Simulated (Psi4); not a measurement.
**SbH2 (SMILES [SbH2]): UPBE/def2-TZVPD (Coulomb fitting set, core potential, sweep point 1)**

Aim: the vertical electron affinity of SbH2 at UPBE/def2-TZVPD (Coulomb fitting set, core potential, sweep point 1), from 2 runs. 

Program for the calculation: Psi4 1.11.

**1. The system as given**

SbH2 has 3 atoms, charge 0, and is taken as a doublet. SMILES: `[SbH2]`. Geometry: relaxed at PBE0-D4/def2-TZVP.

Bond lengths: Sb1–H2 1.711 Å, Sb1–H3 1.711 Å. Angles: H2–Sb1–H3 90.3°.

**2. The energy at UPBE/def2-TZVPD (Coulomb fitting set, core potential, sweep point 1)**

job.dat

```
memory 1.6 GB

molecule molecule1 {
  0 2
  Sb     1.24684130    -0.65441216     0.59658654
  H      0.08825021     2.35119724     0.30840330
  H     -1.35550055    -1.81923934    -0.92993423
  units bohr
  symmetry c1
}

set {
  basis def2-TZVPD
  reference uks
  puream true
  scf_type df
  dft_radial_points 99
  dft_spherical_points 590
  df_basis_scf def2-universal-jfit
  maxiter 150
}

e_tot = energy('pbe')
```

The run is started by

```
$ psi4 -i job.dat -o job.out -n 1
```

job.out:

```text
[...]
    !!!  WARNING: ECP capability is in beta. Please check occupations closely.  !!!
[...]
  Running in c1 symmetry.
[...]
  Nuclear repulsion =   14.441752897267746
[...]
  Multiplicity = 2
[...]
  Nalpha       = 13
  Nbeta        = 12
[...]
    Number of basis functions: 74
[...]
   @DF-UKS iter   1:  -241.04663601991297   -1.06561e+00   1.18867e-02 DIIS/ADIIS
[...]
   @DF-UKS iter   8:  -241.40687572470125   -6.77551e-08   5.06008e-07 DIIS
[...]
   @S^2 Observed:                7.533055538E-01
[...]
    Orbital Energies [Eh]
    ---------------------
    Alpha Occupied:
       1A     -5.500478     2A     -3.770904     3A     -3.767662
       4A     -3.764496     5A     -1.210953     6A     -1.210172
       7A     -1.207373     8A     -1.206455     9A     -1.204158
      10A     -0.522673    11A     -0.307402    12A     -0.261354
      13A     -0.195436
    Alpha Virtual:
      14A     -0.038625    15A     -0.025638    16A      0.018796
      17A      0.049261    18A      0.050336    19A      0.050926
      20A      0.067514    21A      0.075243    22A      0.098519
      23A      0.121507    24A      0.129806    25A      0.198820
[...]
  @DF-UKS Final Energy:  -241.40687572470125
   => Energetics <=
    Nuclear Repulsion Energy =             14.4417528972677456
    One-Electron Energy =                -449.7020339891071217
    Two-Electron Energy =                 213.9089242489952483
    DFT Exchange-Correlation Energy =     -20.0555188818571288
    Empirical Dispersion Energy =           0.0000000000000000
    VV10 Nonlocal Energy =                  0.0000000000000000
    Total Energy =                       -241.4068757247012513
[...]
 Multipole Moments:
 ------------------------------------------------------------------------------------
     Multipole            Electronic (a.u.)      Nuclear  (a.u.)        Total (a.u.)
 ------------------------------------------------------------------------------------
 L = 1.  Multiply by 2.5417464519 to convert [e a0] to [Debye]
 Dipole X            :          3.4375573           -3.3168118            0.1207455
 Dipole Y            :         -1.5240813            1.4704556           -0.0536257
 Dipole Z            :          0.0000232           -0.0000000            0.0000232
 Magnitude           :                                                    0.1321181
[...]
```

It took 15 s on 1 thread of Intel Xeon Platinum 8175M at 2.50GHz (Skylake/Cascade Lake), shared host; peak memory 0.54 GiB.

**3. The singlet anion**

input.in

```
memory 1.6 GB

molecule geom {
  -1 1
  Sb     1.24684130    -0.65441216     0.59658654
  H      0.08825021     2.35119724     0.30840330
  H     -1.35550055    -1.81923934    -0.92993423
  units au
  symmetry c1
}

set basis def2-TZVPD
set puream true
set scf_type df
set dft_radial_points 99
set dft_spherical_points 590
set df_basis_scf def2-universal-jfit

result, w = energy("pbe", return_wfn=True)
```

The run is started by

```
$ psi4 -n 1 input.in input.out
```

input.out:

```text
[...]
    !!!  WARNING: ECP capability is in beta. Please check occupations closely.  !!!
[...]
  Running in c1 symmetry.
[...]
  Nuclear repulsion =   14.441752897267746
[...]
  Multiplicity = 1
[...]
  Nalpha       = 13
  Nbeta        = 13
[...]
    Number of basis functions: 74
[...]
   @DF-RKS iter   1:  -240.79798311395942   -8.16960e-01   1.46086e-02 ADIIS/DIIS
[...]
   @DF-RKS iter   9:  -241.45087887674384   -1.42161e-08   8.23841e-07 DIIS
[...]
    Orbital Energies [Eh]
    ---------------------
    Doubly Occupied:
       1A     -5.246630     2A     -3.517249     3A     -3.514359
       4A     -3.509593     5A     -0.958745     6A     -0.956878
       7A     -0.951537     8A     -0.948997     9A     -0.948958
      10A     -0.275863    11A     -0.085990    12A     -0.035031
      13A      0.056591
[...]
  @DF-RKS Final Energy:  -241.45087887674384
   => Energetics <=
    Nuclear Repulsion Energy =             14.4417528972677456
    One-Electron Energy =                -455.8852413589884236
    Two-Electron Energy =                 220.2291206251178437
    DFT Exchange-Correlation Energy =     -20.2365110401410142
    Empirical Dispersion Energy =           0.0000000000000000
    VV10 Nonlocal Energy =                  0.0000000000000000
    Total Energy =                       -241.4508788767438432
[...]
 Multipole Moments:
 ------------------------------------------------------------------------------------
     Multipole            Electronic (a.u.)      Nuclear  (a.u.)        Total (a.u.)
 ------------------------------------------------------------------------------------
 L = 1.  Multiply by 2.5417464519 to convert [e a0] to [Debye]
 Dipole X            :          3.6582034           -3.3168118            0.3413917
 Dipole Y            :         -1.6217513            1.4704556           -0.1512957
 Dipole Z            :         -0.0000169           -0.0000000           -0.0000169
 Magnitude           :                                                    0.3734149
[...]
```

Run time: 11 s. Hardware: 1 thread of Intel Xeon Platinum 8175M at 2.50GHz (Skylake/Cascade Lake), shared host; peak memory 0.54 GiB.

**4. Outcome**

Level: UPBE/def2-TZVPD (Coulomb fitting set, core potential, sweep point 1).

```
                                                            quantity          value
                                          doublet SbH2: total energy  -241.40688 Eh
                                         doublet SbH2: dipole moment         0.34 D
                    doublet SbH2: HOMO energy (highest over α and β)       -5.32 eV
                     doublet SbH2: LUMO energy (lowest over α and β)       -3.99 eV
                                                  doublet SbH2: ⟨S²⟩          0.753
                                         singlet anion: total energy  -241.45088 Eh
                                          singlet anion: HOMO energy        1.54 eV
                                          singlet anion: LUMO energy        3.88 eV
singlet anion: HOMO–LUMO gap (to an unbound level, set by the basis)        2.34 eV
                   vertical electron affinity (to the singlet anion)       1.197 eV
```

In words: At fixed nuclei the extra electron is bound by 1.20 eV (116 kJ/mol). The HOMO (singlet anion) lies at positive energy, 1.54 eV, as semi-local functionals often give for anions; only total energies tell whether the electron is bound.
